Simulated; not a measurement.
## CH3ClFSi, SMILES [CH2][SiH](F)Cl: a geometry optimisation, step by step

Computed with the program's Python interface.

At the Python prompt:
```pycon
>>> import dft as az
>>> import numpy as np
>>> BASIS = "def2-SVP"
>>> XC = "b3lyp"
>>> geometry_ang = [
...     ("C", (-0.836, 0.4759, 0.4241)),
...     ("Si", (0.6287, -0.2202, -0.2074)),
...     ("F", (1.0686, 0.5785, -1.5265)),
...     ("Cl", (0.1457, -2.1064, -0.7024)),
...     ("H", (-1.3778, 1.2679, -0.1986)),
...     ("H", (-1.3017, 0.1986, 1.3478)),
...     ("H", (1.7336, -0.2623, 0.8173)),
... ]
>>> ch3clfsi = az.Crystal.molecule()
>>> for symbol, xyz in geometry_ang:
...     ch3clfsi = ch3clfsi.atom(symbol, xyz)
...
>>> calc = (
...     ch3clfsi.calculation()
...     .basis(gaussian=BASIS)
...     .functional(XC)
...     .spin("collinear", total=1)
... )
>>> symbols = [site.symbol for site in ch3clfsi.cartesian_sites]
>>> start = np.array([site.position_ang for site in ch3clfsi.cartesian_sites], dtype=float)
>>> rep = calc.relax(force_tolerance=0.005).run(threads=1).report

>>> end = np.array(rep["positions_ang"])
>>> for key in ("converged", "free_energy_ev", "reference_energy_ev", "n_frozen", "n_occupied", "n_virtual"):
...     print(f"{key:22s} {rep[key]}")
...
converged              True
free_energy_ev         -24196.030336433185
reference_energy_ev    -24196.030336433185
n_frozen               0
n_occupied             [25, 24]
n_virtual              [54, 55]
>>> print("bond        before    after (A)")
bond        before    after (A)
>>> for i, j in [(0, 1), (0, 4), (0, 5), (1, 2), (1, 3), (1, 6)]:
...     d0, d1 = (np.linalg.norm(xyz[i] - xyz[j]) for xyz in (start, end))
...     print(f"{symbols[i]}{i}-{symbols[j]}{j}".ljust(10), f"{d0:8.4f} {d1:8.4f}")
...
C0-Si1       1.7403   1.8344
C0-H4        1.1439   1.0958
C0-H5        1.0710   1.0957
Si1-F2       1.6036   1.6235
Si1-Cl3      2.0090   2.0739
Si1-H6       1.5075   1.4790
>>> charges = rep["charge_distribution"]
>>> dipole = np.array(charges["dipole_moment_e_ang"]) * 4.803205
>>> print("dipole (D): {:.3f} {:.3f} {:.3f}, length {:.3f}".format(*dipole, np.linalg.norm(dipole)))
dipole (D): -0.977 0.749 1.725, length 2.119
>>> print("atom  Mulliken   Lowdin")
atom  Mulliken   Lowdin
>>> for symbol, m, l in zip(symbols, charges["mulliken_charges_e"], charges["lowdin_charges_e"]):
...     print(f"{symbol:4s} {m:9.3f} {l:8.3f}")
...
C       -0.270   -0.063
Si       0.789    0.101
F       -0.328   -0.024
Cl      -0.248    0.066
H        0.083    0.008
H        0.078    0.007
H       -0.104   -0.095
>>> with open("ch3clfsi_opt.xyz", "w") as handle:
...     handle.write(f"{len(symbols)}\nrelaxed CH3ClFSi\n")
...     handle.writelines(f"{s:2s} {x:11.6f} {y:11.6f} {z:11.6f}\n" for s, (x, y, z) in zip(symbols, end))
...
19
```

`ch3clfsi_opt.xyz`, as written:
```text
7
relaxed CH3ClFSi
C    -0.892470    0.550905    0.432070
Si    0.632426   -0.253734   -0.194201
F     1.211092    0.596732   -1.450184
Cl    0.204833   -2.151470   -0.913097
H    -1.624595    1.013289   -0.239518
H    -1.166841    0.545363    1.492848
H     1.696655   -0.369085    0.826383
```

Caveats:
- These settings explore the input space; basis and method may be short of convergence.
- The end point is the stationary point reached from this start; no frequency run checks that it is a minimum, and the basis set is modest.
- The species is open-shell (spin multiplicity 2).
- The Löwdin charges here are taken after orthogonalising the functions within each atom; they differ from plain Löwdin charges, and their signs can be unphysical.
- b3lyp holds the VWN-RPA fit, as in Gaussian; the form of ORCA and Turbomole is b3lyp5.
- Timing: 83 s on 1 thread of Intel(R) Xeon(R) Platinum 8259CL CPU @ 2.50GHz (Skylake/Cascade Lake) (shared host), peak memory 0.29 GiB.

(Lines on the test bed's own set-up are left out of the output.)
